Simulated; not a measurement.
**Ta3Al2N5: one candidate of a structure search**

Where does this trial cell of Ta3Al2N5 go when cell and atoms are let free?

Computed with an electronic-structure code (DFT PBE, scalar-relativistic, plane waves, PAW, unless a step's input says otherwise).

### Step 1. The starting structure

It takes space group P-6m2 (No. 187, hexagonal). The conventional cell has a = 3.151 Å, b = 3.151 Å, c = 15.460 Å, α = 90.00°, β = 90.00°, γ = 120.00°. Ta (site symmetry 3m) is surrounded by 6 N at 2.39 Å. Around Ta (site symmetry -6m2) lie 6 N at 2.39 Å. Al (site symmetry 3m) is surrounded by 6 N at 2.39 Å. N (site symmetry 3m) has 3 Al at 2.39 Å and 3 Ta at 2.39 Å as nearest neighbours. Around N (site symmetry 3m) lie 3 Ta at 2.39 Å and 3 Al at 2.39 Å. N (site symmetry -6m2) is surrounded by 6 Ta at 2.39 Å.

As a file:

```xyz
10
Lattice="3.1510 0.0000 0.0000 -1.5755 2.7289 0.0000 0.0000 0.0000 15.4602" Properties=species:S:1:pos:R:3 pbc="T T T"
Ta    0.0000    1.8192   13.9142
Ta    0.0000    1.8192    1.5460
Ta    0.0000    1.8192    7.7301
Al    0.0000    1.8192   10.8221
Al    0.0000    1.8192    4.6381
N     0.0000    0.0000    9.2761
N     0.0000    0.0000   12.3681
N     0.0000    0.0000    0.0000
N     0.0000    0.0000    3.0920
N     0.0000    0.0000    6.1841
```

The start is an ordering of an alloy on its end members' structure types: elements ordered on the sites of the TaN type, Ta/Al on Ta (P-6m2, No. 187).

### Step 2. A first look at the guess

The input, input.yaml:

```yaml
crystal:
  lattice:
    - [3.15102416, 0.0, 0.0]
    - [-1.57551208, 2.72886697, 0.0]
    - [0.0, 0.0, 15.46018732]
  atoms:
    - { symbol: Ta, position: [0.33333333, 0.66666667, 0.9] }
    - { symbol: Ta, position: [0.33333333, 0.66666667, 0.1] }
    - { symbol: Ta, position: [0.33333333, 0.66666667, 0.5] }
    - { symbol: Al, position: [0.33333333, 0.66666667, 0.7] }
    - { symbol: Al, position: [0.33333333, 0.66666667, 0.3] }
    - { symbol: "N", position: [0.0, 0.0, 0.6] }
    - { symbol: "N", position: [0.0, 0.0, 0.8] }
    - { symbol: "N", position: [0.0, 0.0, 0.0] }
    - { symbol: "N", position: [0.0, 0.0, 0.2] }
    - { symbol: "N", position: [0.0, 0.0, 0.4] }
basis:
  ecutwfc: 420
kpoints:
  mp_grid: { grid: [6, 6, 1] }
hamiltonian:
  xc: pbe
scf:
  occupations: { method: gaussian, width: 0.1 }
  lower_state_search: "off"
output:
  forces: true
  stress: true
  eigenvalues: true
```

Command:

```console
dft run input.yaml --threads 1 --pin off --max-ram 2560MiB --backend cpu --events-out ev --progress --plain --runs-dir out
```

The log of the run, cut to the lines that bear on the results:

```text
[...]
SCF converged after 7 iterations
Free energy (F): -32795.359566 eV
[...]
E sigma→0 (E₀):  -32795.352277 eV
Entropy (-TS):   -0.014578 eV (-1.458 meV/atom)
Fermi energy:    12.066368 eV
[...]
--- Forces (eV/Å), atoms counted from 1 ---
  atom   1  Ta     0.00000000     0.00000000    -0.56291397
  atom   2  Ta     0.00000000     0.00000000     0.56291397
  atom   3  Ta     0.00000000     0.00000000     0.00000000
  atom   4  Al     0.00000000     0.00000000    -0.00156338
  atom   5  Al    -0.00000000     0.00000000     0.00156338
  atom   6  N      0.00000000     0.00000000    -0.21773992
  atom   7  N      0.00000000     0.00000000     0.28169331
  atom   8  N      0.00000000     0.00000000     0.00000000
[...]
--- Stress (GPa, compression-positive) ---
      -34.681556      -0.000000       0.000000
        0.000000     -34.681556       0.000000
        0.000000       0.000000     -53.607410
  P = ⅓ Tr σ = -40.9902 GPa (-409.902 kbar)
--- Band table (eV; the first three rows and the last of 7) ---
[...]
```

Wall time 8.3 s (1 thread of Intel Xeon at 2.50GHz (Skylake/Cascade Lake), shared host); peak memory 0.37 GiB.

The probe gives pressure -41.0 GPa, largest force 0.56 eV/Å, gap on this mesh none (metal). A guess like this is first relaxed loosely on the coarse mesh.

### Step 3. Spin check on a coarse mesh

Changes to input.yaml since step 2:

```diff
@@ -6,5 +6,5 @@
   atoms:
-    - { symbol: Ta, position: [0.33333333, 0.66666667, 0.9] }
-    - { symbol: Ta, position: [0.33333333, 0.66666667, 0.1] }
-    - { symbol: Ta, position: [0.33333333, 0.66666667, 0.5] }
+    - { symbol: Ta, position: [0.33333333, 0.66666667, 0.9], spin: 1.0 }
+    - { symbol: Ta, position: [0.33333333, 0.66666667, 0.1], spin: 1.0 }
+    - { symbol: Ta, position: [0.33333333, 0.66666667, 0.5], spin: 1.0 }
     - { symbol: Al, position: [0.33333333, 0.66666667, 0.7] }
@@ -29 +29,4 @@
   eigenvalues: true
+  populations: true
+magnetization:
+  spin_polarized: true
```

Command:

```console
dft run input.yaml --threads 1 --pin off --max-ram 2560MiB --backend cpu --events-out ev --progress --plain --runs-dir out
```

The log of the run, cut to the lines that bear on the results:

```text
[...]
SCF converged after 18 iterations
Magnetization: -0.0000 μB (35.0000 up, 35.0000 down)
Absolute magnetization: 0.0000 μB (∫|ρ↑−ρ↓|, with the PAW one-centre terms)
Spin contamination: 0.0000 ħ² per cell (⟨S²⟩ above its minimum at these occupations)
[...]
Free energy (F): -32795.359566 eV
[...]
E sigma→0 (E₀):  -32795.352277 eV
Entropy (-TS):   -0.014578 eV (-1.458 meV/atom)
Fermi energy:    12.066371 eV
[...]
--- Löwdin populations: 10 sites ---
  site symbol       q [e]    m [muB]
     0     Ta     12.0992    -0.0000
     1     Ta     12.0992    -0.0000
     2     Ta     12.0555    -0.0000
     3     Al      2.2290    -0.0000
     4     Al      2.2290    -0.0000
     5      N      5.7685     0.0000
     6      N      5.7707    -0.0000
     7      N      5.7487    -0.0000
     8      N      5.7707    -0.0000
     9      N      5.7685     0.0000
  spilling = 0.006587 (of n_electrons = 70.000000)
```

Wall time 30 s (1 thread of Intel Xeon at 2.50GHz (Skylake/Cascade Lake), shared host); peak memory 0.43 GiB.

Per atom:

| atom | Löwdin electrons |
| --- | --- |
| Ta1 | 12.10 |
| Ta2 | 12.10 |
| Ta3 | 12.06 |
| Al4 | 2.23 |
| Al5 | 2.23 |
| N6 | 5.77 |
| N7 | 5.77 |
| N8 | 5.75 |
| N9 | 5.77 |
| N10 | 5.77 |

The Löwdin counts miss 0.46 of the 70 electrons, which the atomic orbitals do not span, so they are no charges.

The same cell is solved with trial moments on Ta. The largest site moment that stays is 0.00 μB and the cell's total 0.00 μB. The workflow keeps spin only above 0.25 μB on a site, so the next run goes without spin.

(Part 1 of 4 ends here.)
